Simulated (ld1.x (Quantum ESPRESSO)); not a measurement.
# How the scale of all radii shapes a PAW potential for P

One potential is built and tested. Then the scale of all radii is changed, to learn what it costs or gains.

Program: ld1.x (Quantum ESPRESSO) 7.5. Reference atom: PBE, scalar-relativistic, spherical and spin-unpolarised. All values are calculated.

## Step 1: The atom and the settings

The settings as typed:

- element: phosphorus (P, Z = 15)
- type: PAW
- frozen core: [Ne]
- valence charge: 5
- reference configuration: 3s2 3p2.5 (charge +0.5)
- partial waves: 3s (bound): rcut 1.16, rcutus 1.42 bohr; 3s channel at 0.2 Ry: rcut 1.16, rcutus 1.42 bohr; 3p (bound): rcut 1.16, rcutus 1.56 bohr; 3p channel at 0.1 Ry: rcut 1.16, rcutus 1.56 bohr
- local potential: all-electron potential smoothed inside 1.52 bohr (lloc = -1)
- core correction: Bessel-smoothed model core inside 1.10 bohr
- augmentation charge: PSQ, inside the norm-conserving radii

## Step 2: Generation of the first potential

Input file P.in:

```
 &input
   title='P', zed=15., rel=1, dft='PBE', iswitch=3,
   config='[Ne] 3s2 3p2.5',
   nld=2, rlderiv=1.70, eminld=-3.0, emaxld=5.0, deld=0.02
 /
 &inputp
   pseudotype=3, lpaw=.true., tm=.true., lloc=-1, rcloc=1.52,
   nlcc=.true., new_core_ps=.true., rcore=1.10,
   which_augfun='PSQ', rmatch_augfun_nc=.true.,
   file_pseudopw='P.UPF', file_wfcaegen='ae.wfc', file_wfcncgen='nc.wfc', file_beta='beta', file_chi='chi', file_wfcusgen='us.wfc'
 /
4
3S  1  0   2.00   0.00  1.16  1.42  0.0
3S  1  0   0.00   0.20  1.16  1.42  0.0
3P  2  1   2.50   0.00  1.16  1.56  0.0
3P  2  1   0.00   0.10  1.16  1.56  0.0
 &test
   configts(1)='3s2 3p2.5'
 /
```

On the command line:

```sh
$ ld1.x < P.in > P.out
```

Output in P.out (without the banner and most projector matrices):

```text
     Program LD1 v.7.5
     --------------------------- All-electron run ----------------------------

     P
     scalar relativistic calculation

     atomic number is 15.00
     dft =PBE   lsd =0 sic =0 latt =0  beta=0.20 tr2=1.0E-14
     Exchange-correlation= PBE
                           (   1   4   3   4   0   0   0)
     mesh =1147 r(mesh) = 101.18493 a.u. xmin = -7.00 dx = 0.01250
     1 Ry =  13.60569312 eV, c = 137.03599908

     n l     nl                  e(Ry)          e(Ha)          e(eV)
     1 0     1S 1( 2.00)      -153.5575       -76.7788     -2089.2566
     2 0     2S 1( 2.00)       -13.1560        -6.5780      -178.9968
     2 1     2P 1( 6.00)        -9.5186        -4.7593      -129.5069
     3 0     3S 1( 2.00)        -1.3545        -0.6773       -18.4292
     3 1     3P 1( 2.50)        -0.7104        -0.3552        -9.6650

     final scf error:  7.3E-15 reached in  25 iterations

     Etot =    -683.528192 Ry,    -341.764096 Ha,   -9299.874819 eV

     Ekin =     685.688873 Ry,     342.844436 Ha,    9329.272383 eV
     Encl =   -1625.315002 Ry,    -812.657501 Ha,  -22113.537150 eV
     Eh   =     301.823913 Ry,     150.911956 Ha,    4106.523531 eV
     Exc  =     -45.725975 Ry,     -22.862988 Ha,    -622.133584 eV

     normalization and overlap integrals

     s(1S/1S) =  1.000000  <r> =   0.1036  <r2> =    0.0144  r(max) =   0.0675
     s(2S/2S) =  1.000000  <r> =   0.5196  <r2> =    0.3220  r(max) =   0.4187
     s(2P/2P) =  1.000000  <r> =   0.4852  <r2> =    0.2955  r(max) =   0.3559
     s(3S/3S) =  1.000000  <r> =   1.8589  <r2> =    4.0042  r(max) =   1.5557
     s(3P/3P) =  1.000000  <r> =   2.2422  <r2> =    5.9687  r(max) =   1.7851

     ------------------------ End of All-electron run ------------------------

     --------------------- Generating PAW atomic setup --------------------

      Generating local potential from pseudized AE potential:
      Matching radius rcloc =   1.5200

      Local pseudo, rcloc= 1.517 Estimated cut-off energy=    10.29 Ry

      Computing core charge for nlcc:

       r > 1.11 : true rho core
      Core charge pseudized with two Bessel functions
      Integrated core pseudo-charge :   3.29
      Wfc-us  3S rcutus= 1.408  Estimated cut-off energy=    21.59 Ry
      Wfc-us  3S rcutus= 1.408  Estimated cut-off energy=    23.79 Ry
      Wfc-us  3P rcutus= 1.556  Estimated cut-off energy=    30.15 Ry
      Wfc-us  3P rcutus= 1.556  Estimated cut-off energy=    31.38 Ry

     Required augmentation: PSQ   radius:    1.560000

     Q pseudized with Bessel functions
     Expected ecutrho=     191.0660 due to l1=  1   l2=  1

     Estimated PAW energy =  -54.868670 Ryd

     The PAW screened D coefficients
     0.83273     0.89141     0.00000     0.00000
     0.89141     0.95187     0.00000     0.00000
     0.00000     0.00000     0.34878     0.37660
     0.00000     0.00000     0.37660     0.40638

     The PAW descreened D coefficients (US)
     0.91908     0.92710     0.00000     0.00000
     0.92710     0.93434     0.00000     0.00000
     0.00000     0.00000     0.41116     0.42481
     0.00000     0.00000     0.42481     0.43876

     ------------------- End of pseudopotential generation -------------------

     [... the all-electron block is printed once more ...]


     Computing logarithmic derivative in   1.70868
     Computing logarithmic derivative in   1.70868
     Computing the partial wave expansion
     R is outside the sphere for l=    0 j= 0.00
     R is outside the sphere for l=    0 j= 0.00
     R is outside the sphere for l=    1 j= 0.00
     R is outside the sphere for l=    1 j= 0.00

     ---------------------- Testing the pseudopotential ----------------------

     P
     scalar relativistic calculation

     atomic number is 15.00   valence charge is  5.00
     dft = SLA  PW   PBX  PBC   lsd =0 sic =0 latt =0  beta=0.20 tr2=1.0E-14
     mesh =1147 r(mesh) = 101.18493 xmin = -7.00 dx = 0.01250

     n l     nl             e AE (Ry)        e PS (Ry)    De AE-PS (Ry)
     1 0     3S   1( 2.00)       -1.35452       -1.35453        0.00001
     2 1     3P   1( 2.50)       -0.71036       -0.71036        0.00000

     eps = 3.2E-15  iter =  3

     Etot =    -683.528192 Ry,    -341.764096 Ha,   -9299.874819 eV
     Etotps =   -54.868689 Ry,     -27.434344 Ha,    -746.526544 eV

     Ekin =      16.770524 Ry,       8.385262 Ha,     228.174600 eV
     Encl =     -34.781018 Ry,     -17.390509 Ha,    -473.219852 eV
     Ehrt =       8.867777 Ry,       4.433889 Ha,     120.652254 eV
     Ecxc =     -45.725972 Ry,     -22.862986 Ha,    -622.133546 eV
     (Ecc =      -5.437230 Ry,      -2.718615 Ha,     -73.977281 eV)

     ---------------------- End of pseudopotential test ----------------------
```

Wall time 2.6 s (1 thread, shared host). This counts the later configuration tests of the new file too.

All-electron and pseudo partial waves u(r) = r·R(r), from the program's wave files:

| r (bohr) | 3s AE | 3s PS |
| --- | --- | --- |
| 0.078 | 0.1747 | 0.0231 |
| 0.156 | -0.0586 | 0.0477 |
| 0.234 | -0.2700 | 0.0752 |
| 0.312 | -0.3715 | 0.1068 |
| 0.390 | -0.3715 | 0.1434 |
| 0.468 | -0.3002 | 0.1853 |
| 0.546 | -0.1866 | 0.2328 |
| 0.624 | -0.0529 | 0.2853 |
| 0.702 | 0.0856 | 0.3422 |
| 0.780 | 0.2189 | 0.4021 |
| 0.858 | 0.3410 | 0.4636 |
| 0.936 | 0.4487 | 0.5248 |
| 1.014 | 0.5408 | 0.5839 |
| 1.092 | 0.6174 | 0.6390 |
| 1.170 | 0.6793 | 0.6882 |
| 1.248 | 0.7273 | 0.7299 |
| 1.326 | 0.7626 | 0.7629 |
| 1.404 | 0.7862 | 0.7862 |
| 1.482 | 0.7995 | 0.7995 |
| 1.560 | 0.8039 | 0.8039 |
| 1.638 | 0.8006 | 0.8006 |
| 1.716 | 0.7909 | 0.7909 |
| 1.794 | 0.7758 | 0.7758 |
| 1.872 | 0.7565 | 0.7565 |
| 1.950 | 0.7338 | 0.7338 |
| 2.028 | 0.7084 | 0.7084 |

## Step 3: Testing the new file in other configurations

Input file P.test.in:

```
 &input
   title='P', zed=15., rel=1, dft='PBE', iswitch=2,
   config='[Ne] 3s2 3p2.5'
 /
 &test
   file_pseudo='P.UPF', nconf=8,
   configts(1)='3s2 3p2.5',
   configts(2)='3s2 3p3',
   configts(3)='3s2 3p2',
   configts(4)='3s2 3p1',
   configts(5)='3s2 3p0',
   configts(6)='3s1 3p3',
   configts(7)='3s2 3p3.3',
   configts(8)='3s1 3p0'
 /
```

On the command line:

```sh
$ ld1.x < P.test.in > P.test.out
```

P.test.out, the pseudopotential blocks:

```text
     ---------------------- Testing the pseudopotential ----------------------

     P
     scalar relativistic calculation

     atomic number is 15.00   valence charge is  5.00
     dft =SLA  PW   PBX  PBC   lsd =0 sic =0 latt =0  beta=0.20 tr2=1.0E-14
     mesh =1147 r(mesh) = 101.18493 xmin = -7.00 dx = 0.01250

     n l     nl             e AE (Ry)        e PS (Ry)    De AE-PS (Ry)
     1 0     3S   1( 2.00)       -1.35452       -1.35453        0.00001
     2 1     3P   1( 2.50)       -0.71036       -0.71036        0.00000

     eps = 3.2E-15  iter =  3

     Etot =    -683.528192 Ry,    -341.764096 Ha,   -9299.874819 eV
     Etotps =   -54.868689 Ry,     -27.434344 Ha,    -746.526544 eV

     Ekin =      16.770524 Ry,       8.385262 Ha,     228.174600 eV
     Encl =     -34.781018 Ry,     -17.390509 Ha,    -473.219852 eV
     Ehrt =       8.867777 Ry,       4.433889 Ha,     120.652254 eV
     Ecxc =     -45.725972 Ry,     -22.862986 Ha,    -622.133546 eV
     (Ecc =      -5.437230 Ry,      -2.718615 Ha,     -73.977281 eV)

     ---------------------- End of pseudopotential test ----------------------

     ---------------------- Testing the pseudopotential ----------------------

     P
     [...]
     n l     nl             e AE (Ry)        e PS (Ry)    De AE-PS (Ry)
     1 0     3S   1( 2.00)       -1.02672       -1.02670       -0.00003
     2 1     3P   1( 3.00)       -0.40475       -0.40473       -0.00001

     eps = 1.7E-16  iter =  6

     Etot =    -683.805637 Ry,    -341.902819 Ha,   -9303.649656 eV
     Etotps =   -55.146147 Ry,     -27.573074 Ha,    -750.301560 eV
     dEtot_ae =      -0.277445 Ry
     dEtot_ps =      -0.277459 Ry,   Delta E=       0.000013 Ry

     [...]
     ---------------------- End of pseudopotential test ----------------------

     ---------------------- Testing the pseudopotential ----------------------

     P
     [...]
     n l     nl             e AE (Ry)        e PS (Ry)    De AE-PS (Ry)
     1 0     3S   1( 2.00)       -1.71157       -1.71172        0.00015
     2 1     3P   1( 2.00)       -1.04479       -1.04489        0.00010

     eps = 4.9E-17  iter =  6

     Etot =    -683.090526 Ry,    -341.545263 Ha,   -9293.920071 eV
     Etotps =   -54.430976 Ry,     -27.215488 Ha,    -740.571158 eV
     dEtot_ae =       0.437666 Ry
     dEtot_ps =       0.437713 Ry,   Delta E=      -0.000047 Ry

     [...]
     ---------------------- End of pseudopotential test ----------------------

     ---------------------- Testing the pseudopotential ----------------------

     P
     [...]
     n l     nl             e AE (Ry)        e PS (Ry)    De AE-PS (Ry)
     1 0     3S   1( 2.00)       -2.49572       -2.49680        0.00108
     2 1     3P   1( 1.00)       -1.78418       -1.78507        0.00089

     eps = 3.6E-15  iter =  6

     Etot =    -681.683248 Ry,    -340.841624 Ha,   -9274.773073 eV
     Etotps =   -53.023215 Ry,     -26.511607 Ha,    -721.417589 eV
     dEtot_ae =       1.844944 Ry
     dEtot_ps =       1.845474 Ry,   Delta E=      -0.000530 Ry

     [...]
     ---------------------- End of pseudopotential test ----------------------

     ---------------------- Testing the pseudopotential ----------------------

     P
     [...]
     n l     nl             e AE (Ry)        e PS (Ry)    De AE-PS (Ry)
     1 0     3S   1( 2.00)       -3.35247       -3.35623        0.00376
     2 1     3P   1( 0.00)       -2.59815       -2.60155        0.00340

     eps = 1.8E-15  iter =  6

     Etot =    -679.497469 Ry,    -339.748735 Ha,   -9245.034047 eV
     Etotps =   -50.835379 Ry,     -25.417689 Ha,    -691.650563 eV
     dEtot_ae =       4.030722 Ry
     dEtot_ps =       4.033310 Ry,   Delta E=      -0.002588 Ry

     [...]
     ---------------------- End of pseudopotential test ----------------------

     ---------------------- Testing the pseudopotential ----------------------

     P
     [...]
     n l     nl             e AE (Ry)        e PS (Ry)    De AE-PS (Ry)
     1 0     3S   1( 1.00)       -1.76236       -1.76268        0.00031
     2 1     3P   1( 3.00)       -1.08858       -1.08878        0.00020

     eps = 3.1E-15  iter =  6

     Etot =    -682.420191 Ry,    -341.210095 Ha,   -9284.799698 eV
     Etotps =   -53.760545 Ry,     -26.880272 Ha,    -731.449472 eV
     dEtot_ae =       1.108001 Ry
     dEtot_ps =       1.108144 Ry,   Delta E=      -0.000143 Ry

     [...]
     ---------------------- End of pseudopotential test ----------------------

     ---------------------- Testing the pseudopotential ----------------------

     P
     [...]
     n l     nl             e AE (Ry)        e PS (Ry)    De AE-PS (Ry)
     1 0     3S   1( 2.00)       -0.84720       -0.84717       -0.00003
     2 1     3P   1( 3.30)       -0.23793       -0.23793       -0.00000

     eps = 5.2E-16  iter =  6

     Etot =    -683.901687 Ry,    -341.950844 Ha,   -9304.956483 eV
     Etotps =   -55.242201 Ry,     -27.621101 Ha,    -751.608437 eV
     dEtot_ae =      -0.373495 Ry
     dEtot_ps =      -0.373512 Ry,   Delta E=       0.000017 Ry

     [...]
     ---------------------- End of pseudopotential test ----------------------

     ---------------------- Testing the pseudopotential ----------------------

     P
     [...]
     n l     nl             e AE (Ry)        e PS (Ry)    De AE-PS (Ry)
     1 0     3S   1( 1.00)       -4.29705       -4.30715        0.01009  !
     2 1     3P   1( 0.00)       -3.50109       -3.51074        0.00966  !

     eps = 2.7E-15  iter =  6

     Etot =    -675.675139 Ry,    -337.837569 Ha,   -9193.028592 eV
     Etotps =   -47.006366 Ry,     -23.503183 Ha,    -639.554188 eV
     dEtot_ae =       7.853053 Ry
     dEtot_ps =       7.862323 Ry,   Delta E=      -0.009270 Ry

     [...]
     ---------------------- End of pseudopotential test ----------------------
```

Energies count from the reference configuration 3s2 3p2.5; the error is all-electron less pseudo.

| valence configuration | charge | ΔE all-electron (eV) | error AE − PS (meV) |
| --- | --- | --- | --- |
| 3s2 3p3 | 0 | -3.775 | +0.2 |
| 3s2 3p2 | +1 | 5.955 | -0.6 |
| 3s2 3p1 | +2 | 25.102 | -7.2 |
| 3s2 3p0 | +3 | 54.841 | -35 |
| 3s1 3p3 | +1 | 15.075 | -1.9 |
| 3s2 3p3.3 | -0.3 | -5.082 | +0.2 |
| 3s1 3p0 | +4 | 106.846 | -126 |

## Step 4: Does it scatter like the atom?

Taken from the files of the generation run. The phase is arctan(r·u′/u) with u = r·R, unwrapped, with energies in Ry. A pole is an energy at which the radial function vanishes at the test radius. The pseudo phase is shifted by a multiple of π to meet the all-electron one at the reference energy. Levels narrower than the energy grid can be missing from the poles. The last column is the largest difference on the grid between −1 and +1 Ry.

| channel | radius (bohr) | reference (Ry) | poles AE | poles PS | window around the reference with phases within 0.05 rad (Ry) | largest difference near zero (rad) |
| --- | --- | --- | --- | --- | --- | --- |
| s | 1.71 | -1.35 | 2.90 | 2.86 | below 4.8 | 0.000 |
| p | 1.71 | -0.71 | 3.93 | 3.86 | the whole range | 0.000 |

Phases (rad) along the scan:

| E (Ry) | p AE | p PS | s AE | s PS |
| --- | --- | --- | --- | --- |
| -3.00 | 1.105 | 1.105 | 0.907 | 0.907 |
| -2.52 | 1.034 | 1.034 | 0.726 | 0.726 |
| -2.04 | 0.930 | 0.930 | 0.418 | 0.418 |
| -1.56 | 0.767 | 0.767 | -0.067 | -0.067 |
| -1.08 | 0.494 | 0.493 | -0.590 | -0.590 |
| -0.60 | 0.050 | 0.050 | -0.951 | -0.951 |
| -0.12 | -0.481 | -0.481 | -1.164 | -1.164 |
| 0.36 | -0.880 | -0.880 | -1.295 | -1.295 |
| 0.84 | -1.121 | -1.121 | -1.383 | -1.383 |
| 1.32 | -1.267 | -1.267 | -1.445 | -1.445 |
| 1.80 | -1.363 | -1.364 | -1.492 | -1.493 |
| 2.28 | -1.431 | -1.432 | -1.530 | -1.532 |
| 2.76 | -1.482 | -1.484 | -1.562 | -1.564 |
| 3.24 | -1.523 | -1.526 | -1.590 | -1.594 |
| 3.72 | -1.557 | -1.561 | -1.615 | -1.623 |
| 4.20 | -1.587 | -1.593 | -1.639 | -1.654 |
| 4.68 | -1.614 | -1.623 | -1.661 | -1.698 |

## Step 5: Cutoff and ghost test in a Bessel basis

This step uses the generator's waves and projectors in a separate script. Basis: spherical Bessel functions vanishing at 20 bohr, q² up to the cutoff; potential fixed at the reference.

All-electron valence levels (Ry): 3s -1.3545, 3p -0.7104. The lowest levels of each channel (Ry) by cutoff; the last column sums, over occupied levels, occupation times the distance from the level at 400 Ry. A positive value at high cutoff is not a bound level.

| cutoff (Ry) | s #1 | p #1 | d #1 | f #1 | Σ f·Δε (mRy) |
| --- | --- | --- | --- | --- | --- |
| 8 | -1.3090 | -0.7047 | -0.0539 | 0.0371 | 105.4 |
| 12 | -1.3387 | -0.7101 | -0.0557 | 0.0371 | 32.5 |
| 18 | -1.3529 | -0.7103 | -0.0565 | 0.0371 | 3.7 |
| 21 | -1.3540 | -0.7103 | -0.0566 | 0.0371 | 1.5 |
| 30 | -1.3542 | -0.7103 | -0.0567 | 0.0371 | 1.0 |
| 40 | -1.3545 | -0.7104 | -0.0567 | 0.0371 | 0.3 |
| 400 | -1.3546 | -0.7104 | -0.0567 | 0.0371 | 0.0 |

The sum stays within 10 mRy from 18 Ry and within 1 mRy from 30 Ry. The sum leaves out empty levels, which can need more. Ghost test: no level below the all-electron spectrum of its channel (s, p, d, f tested).

## Step 6: Variant: scale of all radii = 1.15

Input file P.in:

```
 &input
   title='P', zed=15., rel=1, dft='PBE', iswitch=3,
   config='[Ne] 3s2 3p2.5',
   nld=2, rlderiv=1.95, eminld=-3.0, emaxld=5.0, deld=0.02
 /
 &inputp
   pseudotype=3, lpaw=.true., tm=.true., lloc=-1, rcloc=1.74,
   nlcc=.true., new_core_ps=.true., rcore=1.10,
   which_augfun='PSQ', rmatch_augfun_nc=.true.,
   file_pseudopw='P.UPF', file_wfcaegen='ae.wfc', file_wfcncgen='nc.wfc', file_beta='beta', file_chi='chi', file_wfcusgen='us.wfc'
 /
4
3S  1  0   2.00   0.00  1.32  1.64  0.0
3S  1  0   0.00   0.20  1.32  1.64  0.0
3P  2  1   2.50   0.00  1.32  1.80  0.0
3P  2  1   0.00   0.10  1.32  1.80  0.0
 &test
   configts(1)='3s2 3p2.5'
 /
```

On the command line:

```sh
$ ld1.x < P.in > P.out
```

Output in P.out (without the banner and most projector matrices):

```text
     Program LD1 v.7.5
     [... all-electron run as in step 2 ...]


     --------------------- Generating PAW atomic setup --------------------

      Generating local potential from pseudized AE potential:
      Matching radius rcloc =   1.7400

      Local pseudo, rcloc= 1.719 Estimated cut-off energy=     8.06 Ry

      Computing core charge for nlcc:

       r > 1.11 : true rho core
      Core charge pseudized with two Bessel functions
      Integrated core pseudo-charge :   3.29
      Wfc-us  3S rcutus= 1.636  Estimated cut-off energy=    16.86 Ry
      Wfc-us  3S rcutus= 1.636  Estimated cut-off energy=    19.82 Ry
      Wfc-us  3P rcutus= 1.808  Estimated cut-off energy=    22.93 Ry
      Wfc-us  3P rcutus= 1.808  Estimated cut-off energy=    24.53 Ry

     Required augmentation: PSQ   radius:    1.800000

     Q pseudized with Bessel functions
     Expected ecutrho=     148.1610 due to l1=  1   l2=  1

     Estimated PAW energy =  -54.868670 Ryd

     The PAW screened D coefficients
     1.35395     1.20010     0.00000     0.00000
     1.20010     1.06808     0.00000     0.00000
     0.00000     0.00000     0.36116     0.32089
     0.00000     0.00000     0.32089     0.28659

     The PAW descreened D coefficients (US)
     0.81349     0.67931     0.00000     0.00000
     0.67931     0.56885     0.00000     0.00000
     0.00000     0.00000     0.25908     0.22158
     0.00000     0.00000     0.22158     0.19067

     ------------------- End of pseudopotential generation -------------------

     [... all-electron run as in step 2 ...]


     Computing logarithmic derivative in   1.96054
     Computing logarithmic derivative in   1.96054
     Computing the partial wave expansion
     R is outside the sphere for l=    0 j= 0.00
     R is outside the sphere for l=    0 j= 0.00
     R is outside the sphere for l=    1 j= 0.00
     R is outside the sphere for l=    1 j= 0.00

     ---------------------- Testing the pseudopotential ----------------------

     P
     scalar relativistic calculation

     atomic number is 15.00   valence charge is  5.00
     dft = SLA  PW   PBX  PBC   lsd =0 sic =0 latt =0  beta=0.20 tr2=1.0E-14
     mesh =1147 r(mesh) = 101.18493 xmin = -7.00 dx = 0.01250

     n l     nl             e AE (Ry)        e PS (Ry)    De AE-PS (Ry)
     1 0     3S   1( 2.00)       -1.35452       -1.35453        0.00001
     2 1     3P   1( 2.50)       -0.71036       -0.71036        0.00000

     eps = 3.3E-15  iter =  3

     Etot =    -683.528192 Ry,    -341.764096 Ha,   -9299.874819 eV
     Etotps =   -54.868688 Ry,     -27.434344 Ha,    -746.526529 eV

     Ekin =      16.770527 Ry,       8.385264 Ha,     228.174647 eV
     Encl =     -34.781020 Ry,     -17.390510 Ha,    -473.219891 eV
     Ehrt =       8.867778 Ry,       4.433889 Ha,     120.652265 eV
     Ecxc =     -45.725973 Ry,     -22.862986 Ha,    -622.133551 eV
     (Ecc =      -5.437230 Ry,      -2.718615 Ha,     -73.977281 eV)

     ---------------------- End of pseudopotential test ----------------------
```

It took 3.7 s on 1 thread, shared host. This counts the later configuration tests of the new file too.

The new file went through the configuration test as well (its log is not shown).

Energies count from the reference configuration 3s2 3p2.5; the error is all-electron less pseudo.

```tsv
valence configuration	charge	ΔE all-electron (eV)	error AE − PS (meV)
3s2 3p3	0	-3.775	+0.2
3s2 3p2	+1	5.955	-0.6
3s2 3p1	+2	25.102	-7.1
3s2 3p0	+3	54.841	-35
3s1 3p3	+1	15.075	-1.7
3s2 3p3.3	-0.3	-5.082	+0.2
3s1 3p0	+4	106.846	-124
```

Compared with the first run, the loose cutoff goes from 18 Ry to 15 Ry, the largest test error goes from -126 to -124 meV and there is no bound ghost.

## Step 7: Comparison

Cutoffs, loose and tight: the cutoffs (Ry, on a coarse ladder) from which the occupation-weighted sum of valence levels, in a spherical-Bessel basis at the reference potential, stays within 10 and 1 mRy of its value at 400 Ry; empty and scattering waves don't count. The number of plane waves in a given cell goes as the cutoff to the power 3/2; it is given for the loose cutoff, relative to the first potential. Test errors are all-electron less pseudo. The phase difference is the largest within 1 Ry of zero, over the channels with partial waves.

```csv
scale of all radii,outcome,"cutoff, loose","cutoff, tight","plane waves, relative",bound ghosts,largest test error (meV),phase difference near zero (rad),lowest overlap eigenvalue (Bessel basis)
1 (first),generated,18 Ry,30 Ry,1.00,none,-126,0.000,0.509
1.15,generated,15 Ry,25 Ry,0.76,none,-124,0.000,0.447
```

The loose cutoff is 18 Ry at 1 and 15 Ry at 1.15. The largest test error is 126 meV at 1 and 124 meV at 1.15.

The first potential by itself. The worst unpolarised test, 3s1 3p0, is off by 126 meV on 106.8 eV; by total energies transferability rates as fair for so large an energy. That test lies far up in energy; among those under 40 eV, nearer to bonding, the largest error is 7.2 meV. By its cutoff, 18 Ry for the looser tolerance, it is soft on the atom at that tolerance. The slowest occupied level is 3s: taken alone it needs 21 Ry to come within 1 mRy, against 12 Ry for 3p. No bound ghost shows below the valence levels.
